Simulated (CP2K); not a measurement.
# AlSbH3F (SMILES [F][AlH][SbH2]): PBE0/TZV2P-MOLOPT-PBE0-GTH (core potential)

Aim: the energy change on altering one bond length of AlSbH3F at PBE0/TZV2P-MOLOPT-PBE0-GTH (core potential), from 2 runs. 

Program for the calculation: CP2K 2026.2.

1 further run of the same task is left out (set aside as unsound or not needed).

## Step 1: The structure to begin with

AlSbH3F: 6 atoms, total charge 0, spin state singlet. As SMILES, `[F][AlH][SbH2]`. Geometry: relaxed at PBE0-D4/def2-TZVP. This is one conformer, not always the lowest.

Bond lengths: F1–Al2 1.653 Å, Al2–Sb3 2.636 Å, Al2–H4 1.582 Å, Sb3–H5 1.710 Å, Sb3–H6 1.709 Å. Angles: F1–Al2–Sb3 116.3°, F1–Al2–H4 116.4°, Sb3–Al2–H4 127.3°, Al2–Sb3–H5 88.3°, Al2–Sb3–H6 87.8°, H5–Sb3–H6 91.6°.

## Step 2: A single-point energy at PBE0/TZV2P-MOLOPT-PBE0-GTH (core potential)

Input file molecule.xyz:

```xyz
6

F     -1.114600    -1.632400     1.262300
Al    -0.336100    -1.039300    -0.069800
Sb     1.279900     1.003700     0.334800
H     -0.594800    -1.800700    -1.431700
H      0.842100     1.592000    -1.209900
H     -0.034400     1.812900     1.068100
```

Input file gas.inp:

```
&GLOBAL
  PROJECT gas
  RUN_TYPE ENERGY
  PRINT_LEVEL MEDIUM
&END GLOBAL
&FORCE_EVAL
  METHOD Quickstep
  &DFT
    BASIS_SET_FILE_NAME BASIS_MOLOPT_UZH
    BASIS_SET_FILE_NAME BASIS_ADMM_UZH
    POTENTIAL_FILE_NAME POTENTIAL_UZH
    &QS
      METHOD GPW
      EPS_DEFAULT 1.0E-10
    &END QS
    ! real-space grids
    &MGRID
      CUTOFF 400
      REL_CUTOFF 50
      NGRIDS 4
    &END MGRID
    ! no periodic images
    &POISSON
      PERIODIC NONE
      POISSON_SOLVER MULTIPOLE
    &END POISSON
    &SCF
      SCF_GUESS ATOMIC
      EPS_SCF 1.0E-06
      MAX_SCF 50
      &OT
        MINIMIZER DIIS
        PRECONDITIONER FULL_ALL
      &END OT
      &OUTER_SCF
        EPS_SCF 1.0E-06
        MAX_SCF 10
      &END OUTER_SCF
    &END SCF
    &XC
      &XC_FUNCTIONAL
        &PBE
          SCALE_X 0.75
          SCALE_C 1.0
        &END PBE
      &END XC_FUNCTIONAL
      ! exact exchange
      &HF
        FRACTION 0.25
        &SCREENING
          EPS_SCHWARZ 1.0E-09
        &END SCREENING
        &MEMORY
          MAX_MEMORY 1050
        &END MEMORY
      &END HF
    &END XC
    &AUXILIARY_DENSITY_MATRIX_METHOD
      ADMM_TYPE ADMMS
      EXCH_CORRECTION_FUNC PBEX
    &END AUXILIARY_DENSITY_MATRIX_METHOD
    &PRINT
      &MOMENTS
        PERIODIC F
        REFERENCE COM
        MAX_MOMENT 1
      &END MOMENTS
      &MO_CUBES
        NLUMO 3
        NHOMO -1
        WRITE_CUBE F
      &END MO_CUBES
      &HIRSHFELD OFF
      &END HIRSHFELD
    &END PRINT
  &END DFT
  ! atoms, cell and kinds
  &SUBSYS
    &CELL
      ABC 9.4 10.6 9.7
      PERIODIC NONE
    &END CELL
    &TOPOLOGY
      COORD_FILE_NAME molecule.xyz
      COORD_FILE_FORMAT XYZ
      &CENTER_COORDINATES
      &END CENTER_COORDINATES
    &END TOPOLOGY
    &KIND F
      BASIS_SET ORB TZV2P-MOLOPT-PBE0-GTH-q7
      BASIS_SET AUX_FIT admm-tzp-q7
      POTENTIAL GTH-PBE0-q7
    &END KIND
    &KIND Al
      BASIS_SET ORB TZV2P-MOLOPT-PBE0-GTH-q3
      BASIS_SET AUX_FIT admm-tzp-q3
      POTENTIAL GTH-PBE0-q3
    &END KIND
    &KIND Sb
      BASIS_SET ORB TZV2P-MOLOPT-PBE0-GTH-q5
      BASIS_SET AUX_FIT admm-tzp-q5
      POTENTIAL GTH-PBE0-q5
    &END KIND
    &KIND H
      BASIS_SET ORB TZV2P-MOLOPT-PBE0-GTH-q1
      BASIS_SET AUX_FIT admm-tzp-q1
      POTENTIAL GTH-PBE0-q1
    &END KIND
  &END SUBSYS
&END FORCE_EVAL
```

Started as:

```console
$ OMP_NUM_THREADS=1 cp2k.psmp gas.inp > gas.out
```

Standard output:

```text
CP2K| version string:                                       CP2K version 2026.2
[...]
 GLOBAL| Method name                                                        CP2K
[...]
 GLOBAL| Run type                                                         ENERGY
[...]
 DFT| Spin restricted Kohn-Sham (RKS) calculation                            RKS
 DFT| Multiplicity                                                             1
[...]
 DFT| Charge                                                                   0
[...]
 FUNCTIONAL| PBE:
 QS| Method:                                                                 GPW
[...]
 QS| Density cutoff [a.u.]:                                                200.0
[...]
 QS| Relative density cutoff [a.u.]:                                        25.0
[...]
                             - Atoms:                                          6
[...]
                             - Spherical basis functions:                    129
[...]
 Number of electrons:                                                         18
[...]
     1 OT DIIS     0.15E+00    3.1     0.13522901       -32.1517967038 -3.22E+01
[...]
    21 OT DIIS     0.15E+00    2.2     0.00000084       -33.5929284121 -5.71E-11
  *** SCF run converged in    21 steps ***
[...]
  Overlap energy of the core charge distribution:               0.00000060992080
  Self energy of the core charge distribution:                -87.32373933466914
  Core Hamiltonian energy:                                     23.22666177874530
  Hartree energy:                                              38.32795101733964
  Exchange-correlation energy:                                 -6.03221991006557
  Hartree-Fock Exchange energy:                                -1.79158257338692
  Total energy:                                               -33.59292841211589
[...]
                     Mulliken Population Analysis
 #  Atom  Element  Kind  Atomic population                           Net charge
       1     F        1          7.479934                             -0.479934
       2     Al       2          2.346989                              0.653011
       3     Sb       3          5.081814                             -0.081814
       4     H        4          1.070469                             -0.070469
       5     H        4          1.011949                             -0.011949
       6     H        4          1.008845                             -0.008845
 # Total charge                             18.000000                  0.000000
[...]
  Dipole moment [Debye]
    X=  0.8888439E+00 Y=  0.5831407E+00 Z= -0.9867881E+00  Total=      1.4504645
[...]
 WARNING : did not converge in ot_eigensolver
 number of iterations          299  exceeded maximum
 current gradient / target gradient   2.8332802611259360E-004  /    1.0000000000000001E-005
[...]
 HOMO - LUMO gap [eV] :    5.727219
 ENERGY| Total FORCE_EVAL ( QS ) energy [hartree]            -33.592928412115889
[...]
```

Run time: 49 s. Hardware: 1 thread of Arm Neoverse V2, shared host; peak memory 0.9 GiB.

## Step 3: The distorted shape

Input file molecule.xyz:

```xyz
6

F     -0.907634    -1.023262     2.351853
Al    -0.129134    -0.430162     1.019753
Sb     1.486866     1.612838     1.424353
H     -0.594800    -1.800700    -1.431700
H      1.049066     2.201138    -0.120347
H      0.172566     2.422038     2.157653
```

Input file calc.inp:

```
&GLOBAL
 PROJECT_NAME calc
 RUN_TYPE ENERGY
 PRINT_LEVEL MEDIUM
&END GLOBAL

&FORCE_EVAL
 METHOD Quickstep
 &DFT
  BASIS_SET_FILE_NAME BASIS_MOLOPT_UZH
  BASIS_SET_FILE_NAME BASIS_ADMM_UZH
  POTENTIAL_FILE_NAME POTENTIAL_UZH
  CHARGE 0
  MULTIPLICITY 1
  &QS
   METHOD GPW
   EPS_DEFAULT 1.0E-10
  &END QS
  &MGRID
   CUTOFF 400
   REL_CUTOFF 50
   NGRIDS 4
  &END MGRID
  &POISSON
   PERIODIC NONE
   POISSON_SOLVER MULTIPOLE
  &END POISSON
  &SCF
   SCF_GUESS ATOMIC
   EPS_SCF 1.0E-06
   MAX_SCF 80
   ADDED_MOS 3
   &DIAGONALIZATION
    ALGORITHM STANDARD
   &END DIAGONALIZATION
   &MIXING
    METHOD DIRECT_P_MIXING
    ALPHA 0.4
   &END MIXING
  &END SCF
  &XC
   &XC_FUNCTIONAL
    &PBE
     SCALE_X 0.75
     SCALE_C 1.0
    &END PBE
   &END XC_FUNCTIONAL
   &HF
    FRACTION 0.25
    &SCREENING
     EPS_SCHWARZ 1.0E-09
     SCREEN_ON_INITIAL_P F
    &END SCREENING
    &INTERACTION_POTENTIAL
     POTENTIAL_TYPE COULOMB
    &END INTERACTION_POTENTIAL
    &MEMORY
     MAX_MEMORY 1050
    &END MEMORY
   &END HF
  &END XC
  &AUXILIARY_DENSITY_MATRIX_METHOD
   ADMM_TYPE ADMMS
   EXCH_CORRECTION_FUNC PBEX
  &END AUXILIARY_DENSITY_MATRIX_METHOD
  &PRINT
   &MOMENTS
    PERIODIC F
    REFERENCE COM
    MAX_MOMENT 1
   &END MOMENTS
   &MO ON
    ENERGIES T
    OCCUPATION_NUMBERS T
    NDIGITS 6
    &EACH
     QS_SCF 0
    &END EACH
    ADD_LAST NUMERIC
   &END MO
   &HIRSHFELD OFF
   &END HIRSHFELD
  &END PRINT
 &END DFT
 &SUBSYS
  &CELL
   ABC [angstrom] 9.4 11.2 10.8
   PERIODIC NONE
  &END CELL
  &TOPOLOGY
   COORD_FILE_NAME molecule.xyz
   COORD_FILE_FORMAT XYZ
   &CENTER_COORDINATES
   &END CENTER_COORDINATES
  &END TOPOLOGY
  &KIND F
   BASIS_SET ORB TZV2P-MOLOPT-PBE0-GTH-q7
   BASIS_SET AUX_FIT admm-tzp-q7
   POTENTIAL GTH-PBE0-q7
  &END KIND
  &KIND Al
   BASIS_SET ORB TZV2P-MOLOPT-PBE0-GTH-q3
   BASIS_SET AUX_FIT admm-tzp-q3
   POTENTIAL GTH-PBE0-q3
  &END KIND
  &KIND Sb
   BASIS_SET ORB TZV2P-MOLOPT-PBE0-GTH-q5
   BASIS_SET AUX_FIT admm-tzp-q5
   POTENTIAL GTH-PBE0-q5
  &END KIND
  &KIND H
   BASIS_SET ORB TZV2P-MOLOPT-PBE0-GTH-q1
   BASIS_SET AUX_FIT admm-tzp-q1
   POTENTIAL GTH-PBE0-q1
  &END KIND
 &END SUBSYS
&END FORCE_EVAL
```

Started as:

```console
$ OMP_NUM_THREADS=1 cp2k.psmp -i calc.inp > calc.out 2>&1
```

Standard output:

```text
CP2K| version string:                                       CP2K version 2026.2
[...]
 GLOBAL| Method name                                                        CP2K
[...]
 GLOBAL| Run type                                                         ENERGY
[...]
 DFT| Spin restricted Kohn-Sham (RKS) calculation                            RKS
 DFT| Multiplicity                                                             1
[...]
 DFT| Charge                                                                   0
[...]
 FUNCTIONAL| PBE:
 QS| Method:                                                                 GPW
[...]
 QS| Density cutoff [a.u.]:                                                200.0
[...]
 QS| Relative density cutoff [a.u.]:                                        25.0
[...]
                             - Atoms:                                          6
[...]
                             - Spherical basis functions:                    129
[...]
 Number of electrons:                                                         18
[...]
     1 P_Mix/Diag. 0.40E+00    3.9     1.92757865       -32.0259073570 -3.20E+01
[...]
    17 DIIS/Diag.  0.63E-06    3.0     0.00000066       -33.4867508651 -5.30E-12
  *** SCF run converged in    17 steps ***
[...]
  Overlap energy of the core charge distribution:               0.00000060705840
  Self energy of the core charge distribution:                -87.32373933466914
  Core Hamiltonian energy:                                     22.99951378934245
  Hartree energy:                                              38.52325557595959
  Exchange-correlation energy:                                 -5.93540890162426
  Hartree-Fock Exchange energy:                                -1.75037260113439
  Total energy:                                               -33.48675086506735
[...]
                     Mulliken Population Analysis
 #  Atom  Element  Kind  Atomic population                           Net charge
       1     F        1          7.450900                             -0.450900
       2     Al       2          2.436797                              0.563203
       3     Sb       3          4.997445                              0.002555
       4     H        4          1.109592                             -0.109592
       5     H        4          1.000560                             -0.000560
       6     H        4          1.004706                             -0.004706
 # Total charge                             18.000000                 -0.000000
[...]
  Dipole moment [Debye]
    X=  0.1845775E+01 Y=  0.2409802E+01 Z=  0.9685391E+00  Total=      3.1862360
 ENERGY| Total FORCE_EVAL ( QS ) energy [hartree]            -33.486750865067350
[...]
```

It took 53 s on 1 thread of Arm Neoverse V2, shared host; peak memory 1 GiB.

## Step 4: Results

Level: PBE0/TZV2P-MOLOPT-PBE0-GTH (core potential).

| quantity | value |
| --- | --- |
| first shape: total energy | -33.59293 Eh |
| first shape: dipole moment | 1.45 D |
| first shape: HOMO energy | -7.16 eV |
| first shape: LUMO energy | -1.44 eV |
| first shape: HOMO–LUMO gap | 5.73 eV |
| distorted shape: total energy | -33.48675 Eh |
| distorted shape: dipole moment | 3.19 D |
| distorted shape: HOMO energy | -6.39 eV |
| distorted shape: LUMO energy | -2.77 eV |
| distorted shape: HOMO–LUMO gap | 3.61 eV |
| energy change with the Al2–H4 bond stretched from 1.582 to 2.847 Å | 2.889 eV |

With the Al2–H4 bond stretched from 1.582 to 2.847 Å the energy rises by 2.89 eV (279 kJ/mol).
